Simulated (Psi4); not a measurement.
# GeTe (SMILES [Ge][Te]): wB97X-V/def2-TZVP (core potential)

What is the vertical singlet–triplet gap of GeTe at wB97X-V/def2-TZVP (core potential)? 

The calculation is run with Psi4 1.11.

## 1. The system as given

GeTe has 2 atoms, charge 0, and is taken as a singlet. SMILES: `[Ge][Te]`. The bond length is the measured one.

Bond lengths: Ge1–Te2 2.340 Å.

## 2. A single-point energy at wB97X-V/def2-TZVP (core potential)

input.inp reads:

```
memory 1600 MB

molecule mol {
  Ge
  Te 1 r2

  r2 = 2.340165
  symmetry c1
  no_reorient
  no_com
}

set {
  basis                def2-TZVP
  puream               true
  e_convergence        1e-09
  d_convergence        1e-08
  scf_type             pk
  dft_radial_points    99
  dft_spherical_points 590
}

result = energy("wb97x-v")
```

Run with:

```bash
psi4 -i input.inp -o input.out -n 1
```

input.out:

```text
[...]
    !!!  WARNING: ECP capability is in beta. Please check occupations closely.  !!!
[...]
  Running in c1 symmetry.
[...]
  Nuclear repulsion =  173.666428561473225
[...]
  Multiplicity = 1
[...]
  Nalpha       = 28
  Nbeta        = 28
[...]
    Number of basis functions: 98
[...]
   @RKS iter   1: -2343.19468637784939   -4.18415e+00   3.11667e-02 DIIS/ADIIS
[...]
   @RKS iter  15: -2344.84233691167583   -5.00222e-12   3.91265e-09 DIIS
[...]
    Orbital Energies [Eh]
    ---------------------
    Doubly Occupied:
       1A   -398.607109     2A    -49.853532     3A    -44.366157
       4A    -44.366157     5A    -44.363170     6A     -6.356287
       7A     -6.354505     8A     -4.530586     9A     -4.530586
      10A     -4.521774    11A     -4.490961    12A     -4.490961
      13A     -4.490692    14A     -1.692719    15A     -1.690775
      16A     -1.690775    17A     -1.690502    18A     -1.690500
      19A     -1.357642    20A     -1.357641    21A     -1.350905
      22A     -1.350905    23A     -1.350038    24A     -0.751969
      25A     -0.552060    26A     -0.344298    27A     -0.332270
      28A     -0.332270
[...]
  @RKS Final Energy: -2344.84233691167583
   => Energetics <=
    Nuclear Repulsion Energy =            173.6664285614732250
    One-Electron Energy =               -3708.1968915910729265
    Two-Electron Energy =                1265.5399138647985637
    DFT Exchange-Correlation Energy =     -76.0770728527424041
    Empirical Dispersion Energy =           0.0000000000000000
    VV10 Nonlocal Energy =                  0.2252851058674426
    Total Energy =                      -2344.8423369116758295
[...]
 Multipole Moments:
 ------------------------------------------------------------------------------------
     Multipole            Electronic (a.u.)      Nuclear  (a.u.)        Total (a.u.)
 ------------------------------------------------------------------------------------
 L = 1.  Multiply by 2.5417464519 to convert [e a0] to [Debye]
 Dipole X            :          0.0000002            0.0000000            0.0000002
 Dipole Y            :         -0.0000002            0.0000000           -0.0000002
 Dipole Z            :         51.1005974          -51.6995702           -0.5989728
 Magnitude           :                                                    0.5989728
[...]
```

It took 16 s on 1 thread of Intel Xeon Platinum 8488C (Sapphire Rapids), shared host; peak memory 0.75 GiB.

## 3. The triplet, same level

calc.py reads:

```python
import psi4

psi4.set_memory(1600000000)
psi4.set_num_threads(1)
psi4.set_output_file('psi4.out', False)

mol = psi4.geometry("""
0 3
Ge
Te 1 2.340165
symmetry c1
""")

psi4.set_options({
    'reference': 'uks',
    'puream': True,
    'e_convergence': 1e-09,
    'd_convergence': 1e-08,
    'scf_type': 'pk',
    'dft_radial_points': 99,
    'dft_spherical_points': 590,
    'maxiter': 100,
})

e, wfn = psi4.energy('wb97x-v/def2-TZVP', molecule=mol, return_wfn=True)
print(f'total energy {e:.8f} hartree = {e * 27.211386:.5f} eV')
for k, v in sorted(psi4.core.scalar_variables().items()):
    print(f'{k:45s} {v:18.10f}')
```

Run with:

```bash
python calc.py
```

psi4.out:

```text
[...]
    !!!  WARNING: ECP capability is in beta. Please check occupations closely.  !!!
[...]
  Running in c1 symmetry.
[...]
  Nuclear repulsion =  173.666428561473225
[...]
  Multiplicity = 3
[...]
  Nalpha       = 29
  Nbeta        = 27
[...]
    Number of basis functions: 98
[...]
   @UKS iter   1: -2343.08145839850158   -4.10446e+00   3.12759e-02 DIIS/ADIIS
[...]
   @UKS iter  25: -2344.74807080790788   -2.36469e-11   5.63292e-09 DIIS
[...]
   @S^2 Observed:                2.007033170E+00
[...]
    Orbital Energies [Eh]
    ---------------------
    Alpha Occupied:
       1A   -398.577810     2A    -49.825477     3A    -44.339442
       4A    -44.336428     5A    -44.335957     6A     -6.383302
       7A     -6.329289     8A     -4.529717     9A     -4.517308
      10A     -4.512096    11A     -4.507910    12A     -4.497815
      13A     -4.496681    14A     -1.729625    15A     -1.727133
      16A     -1.721894    17A     -1.712728    18A     -1.712062
      19A     -1.333072    20A     -1.330794    21A     -1.328908
      22A     -1.322244    23A     -1.321163    24A     -0.789710
      25A     -0.569882    26A     -0.386395    27A     -0.370410
      28A     -0.351116    29A     -0.235142
    Alpha Virtual:
[...]
  @UKS Final Energy: -2344.74807080790788
   => Energetics <=
    Nuclear Repulsion Energy =            173.6664285614732250
    One-Electron Energy =               -3708.2562484644686265
    Two-Electron Energy =                1265.7123624113933147
    DFT Exchange-Correlation Energy =     -76.0962170136412652
    Empirical Dispersion Energy =           0.0000000000000000
    VV10 Nonlocal Energy =                  0.2256036973353173
    Total Energy =                      -2344.7480708079078795
[...]
 Multipole Moments:
 ------------------------------------------------------------------------------------
     Multipole            Electronic (a.u.)      Nuclear  (a.u.)        Total (a.u.)
 ------------------------------------------------------------------------------------
 L = 1.  Multiply by 2.5417464519 to convert [e a0] to [Debye]
 Dipole X            :         -0.0000092            0.0000000           -0.0000092
 Dipole Y            :         -0.0000003            0.0000000           -0.0000003
 Dipole Z            :         51.8245313          -51.6995702            0.1249610
 Magnitude           :                                                    0.1249610
[...]
```

The script printed:

```text
total energy -2344.74807081 hartree = -63803.84483 eV
CURRENT ENERGY                                  -2344.7480708079
CURRENT REFERENCE ENERGY                        -2344.7480708079
DD SOLVATION ENERGY                                 0.0000000000
DFT FUNCTIONAL TOTAL ENERGY                     -2344.7480708079
DFT TOTAL ENERGY                                -2344.7480708079
DFT VV10 ENERGY                                     0.2256036973
DFT XC ENERGY                                     -76.0962170136
GRID ELECTRONS ALPHA                               29.0000004613
GRID ELECTRONS BETA                                27.0000004474
GRID ELECTRONS TOTAL                               56.0000009087
NUCLEAR REPULSION ENERGY                          173.6664285615
ONE-ELECTRON ENERGY                             -3708.2562484645
PCM POLARIZATION ENERGY                             0.0000000000
PE ENERGY                                           0.0000000000
SCF ITERATION ENERGY                            -2344.7480708079
SCF ITERATIONS                                     25.0000000000
SCF TOTAL ENERGY                                -2344.7480708079
TWO-ELECTRON ENERGY                              1265.7123624114
XC GRID RADIAL POINTS                              99.0000000000
XC GRID SPHERICAL POINTS                          590.0000000000
XC GRID TOTAL POINTS                           105570.0000000000
```

Run time: 28 s. Hardware: 1 thread of Intel Xeon Platinum 8488C (Sapphire Rapids), shared host; peak memory 0.75 GiB.

## 4. Summary of results

Level: wB97X-V/def2-TZVP (core potential).

```
                                        quantity           value
                           singlet: total energy  -2344.84234 Eh
                          singlet: dipole moment          1.52 D
                            singlet: HOMO energy        -9.04 eV
                            singlet: LUMO energy        -0.69 eV
                          singlet: HOMO–LUMO gap         8.35 eV
                           triplet: total energy  -2344.74807 Eh
                          triplet: dipole moment          0.32 D
     triplet: HOMO energy (highest over α and β)        -6.40 eV
      triplet: LUMO energy (lowest over α and β)        -3.25 eV
                                   triplet: ⟨S²⟩           2.007
vertical energy of the triplet above the singlet        2.565 eV
```

**Reading.** At this shape the triplet lies 2.57 eV (59 kcal/mol) above the singlet.
